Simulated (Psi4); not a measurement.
**GeS (germanium sulfide): CAM-B3LYP/aug-cc-pVTZ**

Aim: the energy change on altering one bond length of GeS (germanium sulfide) at CAM-B3LYP/aug-cc-pVTZ, from 2 runs. 

The results are computed with Psi4 1.11.

4 further runs of the same task are left out: 2 that didn't finish, 2 set aside as unsound or not needed.

### 1 Starting point

The species is GeS (2 atoms), meant as a singlet with charge 0. As SMILES, `[S+]#[Ge-]`. Geometry: the measured bond length.

Bond lengths: S1–Ge2 2.012 Å.

### 2 A single-point energy at CAM-B3LYP/aug-cc-pVTZ

The input, job.in:

```
memory 1600 mb

molecule {
  0 1
  S      0.00000000     0.00000000     0.00000000
  Ge     0.00000000     0.00000000     3.80229148
  units bohr
  symmetry c1
}

set {
  basis                aug-cc-pVTZ
  puream               true
  e_convergence        1e-09
  d_convergence        1e-08
  scf_type             pk
  dft_radial_points    99
  dft_spherical_points 590
}

energy_value, wavefunction = energy("cam-b3lyp", return_wfn=True)
oeprop(wavefunction, "MAYER_INDICES", "LOWDIN_CHARGES", "WIBERG_LOWDIN_INDICES")
```

Launch:

```console
$ psi4 job.in job.out -n 1
```

job.out:

```text
[...]
  Running in c1 symmetry.
[...]
  Nuclear repulsion =  134.655641918330787
[...]
  Multiplicity = 1
[...]
  Nalpha       = 24
  Nbeta        = 24
[...]
    Number of basis functions: 109
[...]
   @RKS iter   1: -2474.07661974425309   -2.38320e+00   2.02655e-02 ADIIS/DIIS
[...]
   @RKS iter  11: -2475.41265019497359   -2.13731e-11   7.21300e-09 DIIS
[...]
    Orbital Energies [Eh]
    ---------------------
    Doubly Occupied:
       1A   -398.854595     2A    -88.950754     3A    -49.890180
       4A    -44.413409     5A    -44.413409     6A    -44.410302
       7A     -8.003312     8A     -6.325874     9A     -5.964473
      10A     -5.964473    11A     -5.964364    12A     -4.500161
      13A     -4.500161    14A     -4.491197    15A     -1.324391
      16A     -1.324391    17A     -1.318686    18A     -1.317594
      19A     -1.317594    20A     -0.783821    21A     -0.524119
      22A     -0.338770    23A     -0.337948    24A     -0.337948
[...]
  @RKS Final Energy: -2475.41265019497359
   => Energetics <=
    Nuclear Repulsion Energy =            134.6556419183307867
    One-Electron Energy =               -3712.7164783706839444
    Two-Electron Energy =                1184.0993322355395776
    DFT Exchange-Correlation Energy =     -81.4511459781597154
    Empirical Dispersion Energy =           0.0000000000000000
    VV10 Nonlocal Energy =                  0.0000000000000000
    Total Energy =                      -2475.4126501949731392
[...]
 Multipole Moments:
 ------------------------------------------------------------------------------------
     Multipole            Electronic (a.u.)      Nuclear  (a.u.)        Total (a.u.)
 ------------------------------------------------------------------------------------
 L = 1.  Multiply by 2.5417464519 to convert [e a0] to [Debye]
 Dipole X            :          0.0000000            0.0000000            0.0000000
 Dipole Y            :          0.0000000            0.0000000            0.0000000
 Dipole Z            :          6.6603172           -5.7319003            0.9284168
 Magnitude           :                                                    0.9284168
[...]
```

Wall time 2.1 min (1 thread of Intel Xeon Platinum 8259CL at 2.50GHz (Skylake/Cascade Lake), shared host); peak memory 1.5 GiB.

### 3 The distorted shape: energy and forces at CAM-B3LYP/aug-cc-pVTZ

The input, input.dat:

```
memory 1600 MB

molecule {
  S
  Ge 1 r2

  r2 = 3.0181
  symmetry c1
}

set {
  basis                aug-cc-pVTZ
  puream               true
  e_convergence        1e-09
  d_convergence        1e-08
  scf_type             pk
  dft_radial_points    99
  dft_spherical_points 590
}

gradient("cam-b3lyp")
```

Launch:

```console
$ psi4 -n 1 input.dat output.dat
```

output.dat:

```text
[...]
  Running in c1 symmetry.
[...]
  Nuclear repulsion =   89.771290501653368
[...]
  Multiplicity = 1
[...]
  Nalpha       = 24
  Nbeta        = 24
[...]
    Number of basis functions: 109
[...]
   @RKS iter   1: -2473.83846042385085   -2.79212e+00   2.01262e-02 DIIS/ADIIS
[...]
   @RKS iter  14: -2475.24450435110339   -8.18545e-12   2.37755e-09 DIIS
[...]
    Orbital Energies [Eh]
    ---------------------
    Doubly Occupied:
       1A   -398.933286     2A    -88.945415     3A    -49.965556
       4A    -44.488834     5A    -44.488834     6A    -44.486652
       7A     -7.989303     8A     -6.398566     9A     -5.954784
      10A     -5.949118    11A     -5.949118    12A     -4.572247
      13A     -4.572247    14A     -4.563886    15A     -1.395782
      16A     -1.395782    17A     -1.388812    18A     -1.388812
      19A     -1.386531    20A     -0.691039    21A     -0.579924
      22A     -0.296931    23A     -0.269533    24A     -0.269533
[...]
  @RKS Final Energy: -2475.24450435110339
   => Energetics <=
    Nuclear Repulsion Energy =             89.7712905016533682
    One-Electron Energy =               -3621.2118812192702535
    Two-Electron Energy =                1137.4929549841060634
    DFT Exchange-Correlation Energy =     -81.2968686175927786
    Empirical Dispersion Energy =           0.0000000000000000
    VV10 Nonlocal Energy =                  0.0000000000000000
    Total Energy =                      -2475.2445043511033873
[...]
 Multipole Moments:
 ------------------------------------------------------------------------------------
     Multipole            Electronic (a.u.)      Nuclear  (a.u.)        Total (a.u.)
 ------------------------------------------------------------------------------------
 L = 1.  Multiply by 2.5417464519 to convert [e a0] to [Debye]
 Dipole X            :          0.0000000            0.0000000            0.0000000
 Dipole Y            :          0.0000000            0.0000000            0.0000000
 Dipole Z            :         11.1424870           -8.5977679            2.5447191
 Magnitude           :                                                    2.5447191
[...]
  -Total Gradient:
     Atom            X                  Y                   Z
    ------   -----------------  -----------------  -----------------
       1        0.000000000000    -0.000000000000    -0.088776188844
       2        0.000000000001    -0.000000000000     0.088777144643
[...]
```

Wall time 6.9 min (1 thread of Intel Xeon Platinum 8259CL at 2.50GHz (Skylake/Cascade Lake), shared host); peak memory 1.5 GiB.

### 4 What came out

At CAM-B3LYP/aug-cc-pVTZ:

| quantity | value |
| --- | --- |
| first shape: total energy | -2475.41265 Eh |
| first shape: dipole moment | 2.36 D |
| first shape: HOMO energy | -9.20 eV |
| first shape: LUMO energy | -1.45 eV |
| first shape: HOMO–LUMO gap | 7.75 eV |
| distorted shape: total energy | -2475.24450 Eh |
| distorted shape: dipole moment | 6.47 D |
| distorted shape: HOMO energy | -7.33 eV |
| distorted shape: LUMO energy | -3.35 eV |
| distorted shape: HOMO–LUMO gap | 3.99 eV |
| distorted shape: largest force on an atom | 4.565 eV/Å |
| energy change with the S1–Ge2 bond stretched from 2.012 to 3.018 Å | 4.575 eV |

In words: With the S1–Ge2 bond stretched from 2.012 to 3.018 Å the energy rises by 4.58 eV (441 kJ/mol). The first shape isn't relaxed at this level, so the change isn't measured from a minimum. A restricted reference can't describe the breaking bond well at this length.
